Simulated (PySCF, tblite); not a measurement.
# C4H12GeOSe: geometry, infrared bands and NMR shifts

Wanted: the infrared bands and NMR shifts of C4H12GeOSe (`CO[C@@H](C)[GeH2][Se]C`), by calculation.

Programs: tblite 0.8.0 and PySCF 2.14.0, with density-fitted response routines of our own. Each step states its level of theory. These are calculated values for one molecule in the gas phase, unless marked as measured. Atoms count from 0, in the outputs and in this text.

**1. The starting structure**

19 atoms, charge 0, multiplicity 1; geometry from: force field or distance geometry start.

Bonds of the start (Å): C0–O1 1.35, O1–C2 1.40, C2–C3 1.50, C2–Ge4 1.91, Ge4–Se5 2.36, Se5–C6 1.95, C0–H7 1.10, C0–H8 1.12, C0–H9 1.12, C2–H10 1.12, C3–H11 1.11, C3–H12 1.13, C3–H13 1.11, Ge4–H14 1.56, Ge4–H15 1.56, C6–H16 1.10, C6–H17 1.10, C6–H18 1.12.

**2. Relaxing the molecule with GFN2-xTB**

Job settings and geometry (Å):

```
{"job": {"kind": "relax", "xc": "GFN2-xTB", "basis": "xTB"}, "charge": 0, "multiplicity": 1}
C     -3.043800     0.980200     0.170700
O     -2.171400     0.223300    -0.535500
C     -1.011000    -0.157300     0.146000
C     -1.022500    -1.640500     0.353700
Ge     0.611900     0.531200    -0.594600
Se     2.382000    -0.992300    -0.284100
C      4.034500     0.041800    -0.243400
H     -2.668800     1.951700     0.536400
H     -3.942800     1.140900    -0.484900
H     -3.419300     0.404000     1.051300
H     -1.124800     0.301700     1.162300
H     -1.664700    -2.194100    -0.355100
H     -1.482600    -1.822300     1.369200
H     -0.011900    -2.091600     0.298800
H      0.503800     0.875800    -2.110100
H      0.991400     1.801400     0.226800
H      4.239900     0.387900    -1.268600
H      4.835100    -0.638400     0.093800
H      3.955300     0.905800     0.459800
```

Launch:

```sh
$ OMP_NUM_THREADS=1 python probes_run.py task.json out
```

The driver reads the jobs from task.json and runs them one after another.

Log:

```text
step      E/eV     max force
  0    -648.43290    2.374
  1    -648.69472    0.874
  2    -648.75390    0.706
  3    -648.78241    0.647
  4    -648.81292    0.495
  5    -648.83545    0.499
  6    -648.85041    0.280
  7    -648.85957    0.238
  8    -648.86742    0.249
  9    -648.87526    0.279
 10    -648.88170    0.221
 11    -648.88635    0.159
 12    -648.89045    0.182
 13    -648.89518    0.190
 14    -648.90120    0.230
 15    -648.90796    0.211
 16    -648.91407    0.178
 17    -648.91909    0.182
 18    -648.92360    0.187
 19    -648.92870    0.174
 20    -648.93507    0.197
 21    -648.94172    0.206
 22    -648.94769    0.198
 23    -648.95353    0.218
 24    -648.95916    0.188
 25    -648.96471    0.203
 26    -648.97039    0.209
 27    -648.97611    0.172
 28    -648.98180    0.163
 29    -648.98730    0.165
 30    -648.99211    0.152
 31    -648.99620    0.144
 32    -648.99788    0.206
 33    -649.00242    0.190
 34    -649.00526    0.141
 35    -649.01118    0.158
 36    -649.01360    0.158
 37    -649.01933    0.197
 38    -649.02361    0.178
 39    -649.02894    0.176
 40    -649.03407    0.173
 41    -649.04011    0.201
 42    -649.04593    0.171
 43    -649.05090    0.177
 44    -649.05446    0.157
 45    -649.05764    0.149
 46    -649.06016    0.087
 47    -649.06173    0.072
 48    -649.06258    0.070
 49    -649.06349    0.057
 50    -649.06425    0.065
 51    -649.06516    0.070
 52    -649.06618    0.079
 53    -649.06733    0.086
 54    -649.06842    0.070
 55    -649.06938    0.079
 56    -649.07029    0.080
 57    -649.07138    0.094
 58    -649.07270    0.104
 59    -649.07459    0.122
 60    -649.07709    0.124
 61    -649.07981    0.102
 62    -649.08124    0.106
 63    -649.08289    0.069
 64    -649.08406    0.101
 65    -649.08535    0.082
 66    -649.08630    0.059
 67    -649.08701    0.054
 68    -649.08758    0.070
 69    -649.08847    0.094
 70    -649.08924    0.091
 71    -649.08986    0.058
 72    -649.09027    0.059
 73    -649.09071    0.053
 74    -649.09135    0.057
 75    -649.09188    0.042
 76    -649.09220    0.034
 77    -649.09239    0.036
 78    -649.09256    0.024
 79    -649.09277    0.034
 80    -649.09302    0.039
 81    -649.09328    0.032
 82    -649.09355    0.036
 83    -649.09386    0.035
 84    -649.09426    0.060
 85    -649.09484    0.077
 86    -649.09552    0.076
 87    -649.09608    0.086
 88    -649.09704    0.072
 89    -649.09802    0.056
 90    -649.09877    0.054
 91    -649.09945    0.072
 92    -649.10011    0.072
 93    -649.10055    0.069
 94    -649.10097    0.059
 95    -649.10128    0.044
 96    -649.10194    0.046
 97    -649.10233    0.046
 98    -649.10268    0.038
 99    -649.10288    0.028
100    -649.10305    0.025
101    -649.10318    0.020
102    -649.10328    0.019
103    -649.10335    0.017
104    -649.10341    0.014
105    -649.10347    0.015
106    -649.10352    0.017
107    -649.10357    0.018
108    -649.10362    0.015
109    -649.10366    0.016
110    -649.10369    0.014
111    -649.10372    0.013
112    -649.10375    0.014
113    -649.10379    0.014
114    -649.10384    0.016
115    -649.10391    0.020
116    -649.10401    0.025
117    -649.10414    0.030
118    -649.10427    0.029
119    -649.10442    0.024
120    -649.10457    0.023
121    -649.10469    0.022
122    -649.10476    0.016
123    -649.10479    0.013
124    -649.10482    0.012
125    -649.10486    0.012
126    -649.10492    0.018
127    -649.10500    0.019
128    -649.10509    0.023
129    -649.10518    0.020
130    -649.10527    0.019
131    -649.10535    0.022
132    -649.10542    0.019
133    -649.10548    0.023
134    -649.10556    0.024
135    -649.10564    0.032
136    -649.10572    0.032
137    -649.10580    0.021
138    -649.10587    0.018
139    -649.10594    0.020
140    -649.10601    0.035
141    -649.10609    0.035
142    -649.10620    0.021
143    -649.10627    0.021
144    -649.10633    0.017
145    -649.10638    0.016
146    -649.10642    0.013
147    -649.10645    0.012
148    -649.10649    0.019
149    -649.10654    0.026
150    -649.10660    0.030
151    -649.10668    0.025
152    -649.10674    0.015
153    -649.10678    0.011
154    -649.10679    0.007
```

Step by step: (not every step is listed)

| step | energy from step 0 (eV) | largest force (eV/Å) |
| --- | --- | --- |
| 0 | 0.0000 | 2.3735 |
| 1 | -0.2618 | 0.8736 |
| 2 | -0.3210 | 0.7058 |
| 3 | -0.3495 | 0.6474 |
| 4 | -0.3800 | 0.4946 |
| 5 | -0.4026 | 0.4986 |
| 6 | -0.4175 | 0.2797 |
| 7 | -0.4267 | 0.2375 |
| 8 | -0.4345 | 0.2493 |
| 22 | -0.5148 | 0.1976 |
| 36 | -0.5807 | 0.1579 |
| 50 | -0.6313 | 0.0650 |
| 64 | -0.6512 | 0.1011 |
| 78 | -0.6597 | 0.0242 |
| 92 | -0.6672 | 0.0721 |
| 106 | -0.6706 | 0.0171 |
| 120 | -0.6717 | 0.0227 |
| 134 | -0.6727 | 0.0235 |
| 148 | -0.6736 | 0.0191 |
| 149 | -0.6736 | 0.0265 |
| 150 | -0.6737 | 0.0301 |
| 151 | -0.6738 | 0.0255 |
| 152 | -0.6738 | 0.0148 |
| 153 | -0.6739 | 0.0112 |
| 154 | -0.6739 | 0.0071 |

Close pairs (by a distance rule), those that changed most:

| bond | before (Å) | after (Å) | change (Å) |
| --- | --- | --- | --- |
| C2–Ge4 | 1.912 | 1.997 | +0.085 |
| C0–O1 | 1.354 | 1.408 | +0.054 |
| Ge4–H14 | 1.558 | 1.512 | -0.046 |
| Ge4–H15 | 1.560 | 1.519 | -0.041 |
| C3–H12 | 1.130 | 1.089 | -0.041 |
| C0–H8 | 1.124 | 1.089 | -0.036 |
| C6–H18 | 1.117 | 1.086 | -0.031 |
| C2–C3 | 1.498 | 1.522 | +0.024 |

The next job starts from the end point, and lists it.

**3. Harmonic vibrations with GFN2-xTB**

Job settings and geometry (Å):

```
{"job": {"kind": "ir", "xc": "GFN2-xTB", "basis": "xTB"}, "charge": 0, "multiplicity": 1}
C     -3.136964     0.820599     0.152139
O     -1.817788     0.763844    -0.336584
C     -0.922508    -0.001458     0.450334
C     -1.183921    -1.500038     0.416620
Ge     0.809760     0.507821    -0.402934
Se     2.517701    -0.929512     0.336059
C      4.033675     0.043768    -0.439545
H     -3.151718     1.131293     1.203535
H     -3.656830     1.562506    -0.451338
H     -3.646144    -0.143782     0.056085
H     -0.955780     0.349197     1.493039
H     -1.260403    -1.838566    -0.615295
H     -2.098574    -1.764373     0.944955
H     -0.349750    -2.014795     0.894428
H      0.686755     0.452858    -1.909304
H      1.196604     1.940539    -0.081181
H      3.945288     0.045006    -1.521869
H      4.938545    -0.476225    -0.138808
H      4.042247     1.060568    -0.057797
```

Log:

```text
mode    cm-1     km/mol
  1      19.7      0.98
  2      29.4      3.44
  3      57.5      2.33
  4      95.5      3.10
  5     107.4      0.03
  6     134.3      0.29
  7     169.4      1.60
  8     189.5      1.97
  9     197.4      0.32
 10     256.8     13.82
 11     270.1      9.92
 12     335.7      5.58
 13     366.2     40.92
 14     439.8     10.96
 15     544.6      0.88
 16     559.8      6.68
 17     615.2    496.79
 18     641.4     14.41
 19     825.1    242.15
 20     884.2     13.89
 21     887.7     69.04
 22     890.0      3.42
 23     997.7     10.91
 24    1033.5     30.10
 25    1083.0     11.00
 26    1105.7     86.17
 27    1131.1      6.72
 28    1153.5      5.72
 29    1228.8     21.05
 30    1287.0     11.95
 31    1310.6      7.94
 32    1396.3      8.88
 33    1402.3      1.46
 34    1434.8      5.62
 35    1437.4      7.80
 36    1469.5      5.72
 37    1475.6      2.20
 38    1489.5      6.75
 39    1494.7      1.80
 40    1844.4    281.81
 41    1920.8    473.34
 42    2827.1     66.97
 43    2913.5     49.13
 44    2937.1     42.01
 45    2994.0     39.34
 46    3011.7     44.22
 47    3013.0      5.09
 48    3020.3     19.51
 49    3023.8     11.46
 50    3024.0     19.75
 51    3033.1      6.58
```

The strongest bands and the atoms that carry them (share of the mass-weighted mode):

| cm⁻¹ | km/mol | atoms |
| --- | --- | --- |
| 615 | 496.8 | H15 50 %, H14 40 % |
| 825 | 242.2 | H15 47 %, H14 44 % |
| 888 | 69.0 | H17 29 %, H16 11 % |
| 1106 | 86.2 | O1 28 %, C2 21 %, C0 14 % |
| 1844 | 281.8 | H15 77 %, H14 22 % |
| 1921 | 473.3 | H14 77 %, H15 22 % |
| 2827 | 67.0 | H10 93 % |
| 2914 | 49.1 | H7 79 %, H9 13 % |

**4. NMR shieldings: PBE0/pcSseg-1**

Settings changed since step 3:

```diff
@@ -1,2 +1,2 @@
-{"job": {"kind": "ir", "xc": "GFN2-xTB", "basis": "xTB"}, "charge": 0, "multiplicity": 1}
+{"job": {"kind": "nmr", "xc": "PBE0", "basis": "pcSseg-1"}, "charge": 0, "multiplicity": 1}
 C     -3.136964     0.820599     0.152139
```

With the program's defaults for keys left out, this is: GIAO PBE0/pcSseg-1 NMR shielding, non-relativistic, gas phase.

Log:

```text
coarse grid: 70312 points
cycle   1  E = -4711.9899927010  dE = -1.171e+00  |g| = 1.189e+00  |ddm| = 3.947e+00
cycle   2  E = -4711.9199986443  dE =  6.999e-02  |g| = 1.200e+00  |ddm| = 1.379e+00
cycle   3  E = -4712.0900665009  dE = -1.701e-01  |g| = 2.559e-01  |ddm| = 1.006e+00
cycle   4  E = -4712.1003996238  dE = -1.033e-02  |g| = 7.494e-02  |ddm| = 2.106e-01
cycle   5  E = -4712.1011676568  dE = -7.680e-04  |g| = 1.735e-02  |ddm| = 5.831e-02
cycle   6  E = -4712.1012096425  dE = -4.199e-05  |g| = 2.918e-03  |ddm| = 1.377e-02
cycle   7  E = -4712.1012110205  dE = -1.378e-06  |g| = 9.358e-04  |ddm| = 3.740e-03
final grid: 146616 points
cycle   8  E = -4712.1011390761  dE =  2.117e-08  |g| = 1.174e-03  |ddm| = 2.684e-03
cycle   9  E = -4712.1011389129  dE =  1.632e-07  |g| = 1.535e-03  |ddm| = 2.626e-03
cycle  10  E = -4712.1011393911  dE = -4.782e-07  |g| = 1.102e-04  |ddm| = 1.377e-03
cycle  11  E = -4712.1011393931  dE = -2.017e-09  |g| = 1.982e-05  |ddm| = 1.028e-04
cycle  12  E = -4712.1011393932  dE = -4.457e-11  |g| = 5.202e-06  |ddm| = 1.475e-05
converged SCF energy = -4712.1011393932

GIAO shielding tensors (ppm)
atom      isotropic    diamagn.    paramagn.     s11        s22        s33       span
  0 C      127.655     242.899    -115.244     87.983    110.913    184.068     96.085
  1 O      303.316     400.497     -97.181    268.217    301.153    340.577     72.360
  2 C      110.092     250.924    -140.833     78.480     86.934    164.861     86.381
  3 C      168.282     250.160     -81.877    151.435    168.960    184.453     33.018
  4 Ge    1414.201    2756.520   -1342.319   1318.504   1370.531   1553.568    235.063
  5 Se    2107.671    3002.155    -894.485   1822.483   1881.340   2619.190    796.707
  6 C      177.194     246.861     -69.668    165.996    172.370    193.215     27.220
  7 H       28.861      28.937      -0.076     24.963     26.263     35.357     10.394
  8 H       27.899      28.052      -0.153     23.609     25.212     34.876     11.268
  9 H       27.931      28.809      -0.878     23.267     25.908     34.617     11.349
 10 H       27.909      33.946      -6.037     26.329     27.913     29.485      3.155
 11 H       30.428      31.602      -1.174     26.588     29.110     35.585      8.997
 12 H       29.677      30.642      -0.965     24.467     28.052     36.510     12.043
 13 H       30.669      31.662      -0.993     24.241     32.667     35.098     10.857
 14 H       27.020      30.670      -3.649     20.021     22.999     38.040     18.019
 15 H       26.960      30.688      -3.728     19.866     22.811     38.203     18.337
 16 H       29.775      28.928       0.846     22.809     27.404     39.111     16.302
 17 H       29.984      27.419       2.565     23.209     26.439     40.305     17.095
 18 H       29.824      29.066       0.758     22.926     27.665     38.881     15.955
```

Run time: 1.7 min. Hardware: 1 thread of Arm Neoverse N1, shared host; peak memory 1 GiB.

Shifts follow as δ = σ(reference) − σ, with reference shieldings (ppm) from runs at the same level and on the same kind of geometry: ¹H TMS 31.72, ¹³C TMS 186.9, ¹⁷O H2O 336.1, ⁷⁷Se Me2Se 1758, ⁷³Ge GeMe4 1331. The references are single molecules in the gas phase, so shifts against H2O, NH3, PH3, H3PO4 or CFCl3 are not on the usual liquid scales and can be off by tens of ppm. Atoms listed in one row are averaged.

| atoms | environment | σ (ppm) | δ (ppm) |
| --- | --- | --- | --- |
| C2 | sp3 CH bonded to Ge and O | 110.1 | 76.8 |
| C0 | methyl carbon bonded to O | 127.7 | 59.3 |
| C3 | methyl carbon | 168.3 | 18.6 |
| C6 | methyl carbon bonded to Se | 177.2 | 9.7 |
| H15 | hydrogen on a germanium bonded to C, Se | 26.96 | 4.76 |
| H14 | hydrogen on a germanium bonded to C, Se | 27.02 | 4.70 |
| H10 | hydrogen on an sp3 CH bonded to Ge and O | 27.91 | 3.81 |
| H7, H8, H9 | hydrogen on a methyl carbon bonded to O | 28.23 | 3.49 |
| H16, H17, H18 | hydrogen on a methyl carbon bonded to Se | 29.86 | 1.86 |
| H11, H12, H13 | hydrogen on a methyl carbon | 30.26 | 1.46 |
| O1 | ether oxygen | 303.3 | 32.8 |
| Ge4 | germanium bonded to C, Se, 2 H | 1414 | -83 |
| Se5 | selenium bonded to C, Ge | 2108 | -349 |

Charges from the same density, by scheme (e):

| atoms | Mulliken | IAO | Hirshfeld | ESP fit |
| --- | --- | --- | --- | --- |
| C0 | -0.01 | -0.20 | -0.04 | -0.19 |
| O1 | -0.52 | -0.39 | -0.14 | -0.30 |
| C2 | -0.26 | -0.12 | -0.02 | 0.36 |
| C3 | -0.23 | -0.43 | -0.13 | -0.68 |
| Ge4 | 0.48 | 0.52 | 0.28 | -0.15 |
| Se5 | -0.38 | -0.12 | -0.08 | -0.17 |
| C6 | -0.34 | -0.53 | -0.13 | -0.47 |

Mayer bond orders: C0–O1 0.92, O1–C2 0.87, C2–C3 1.01, C2–Ge4 0.89, Ge4–Se5 0.95, Se5–C6 1.01.

**5. Summary of results**

| quantity | value |
| --- | --- |
| strongest single infrared mode (GFN2-xTB) | 615 cm⁻¹, 497 km/mol |
| zero-point energy (GFN2-xTB) | 91.5 kcal/mol |
| ¹³C shifts against TMS (PBE0/pcSseg-1) | 76.8, 59.3, 18.6, 9.7 ppm |
| ¹H shifts against TMS (PBE0/pcSseg-1, means over atoms taken as alike) | 4.76, 4.70, 3.81, 3.49, 1.86, 1.46 ppm |
| ¹⁷O shifts against H2O (PBE0/pcSseg-1) | 32.8 ppm |
| ⁷³Ge shifts against GeMe4 (PBE0/pcSseg-1) | -83 ppm |
| ⁷⁷Se shifts against Me2Se (PBE0/pcSseg-1) | -349 ppm |

The optimisation took 154 steps and gained 0.674 eV; among the close pairs (by a distance rule), C2–Ge4 changed most, from 1.912 to 1.997 Å. All 51 modes are real, so the xTB geometry is a minimum. The strongest single mode, at 615 cm⁻¹, moves mainly H15 and H14. GFN2-xTB is a fitted tight-binding method: band positions and strengths are rough. Its intensities can rank the bands wrongly. The most deshielded carbon is C2 (sp3 CH bonded to Ge and O), at 76.8 ppm: deshielded by the electronegative neighbour. At PBE0/pcSseg-1: The largest span, 797 ppm, is at Se5, where the paramagnetic term is -894 ppm. Spin-orbit coupling is left out, which matters for shieldings and couplings at and beside the heavy atoms.
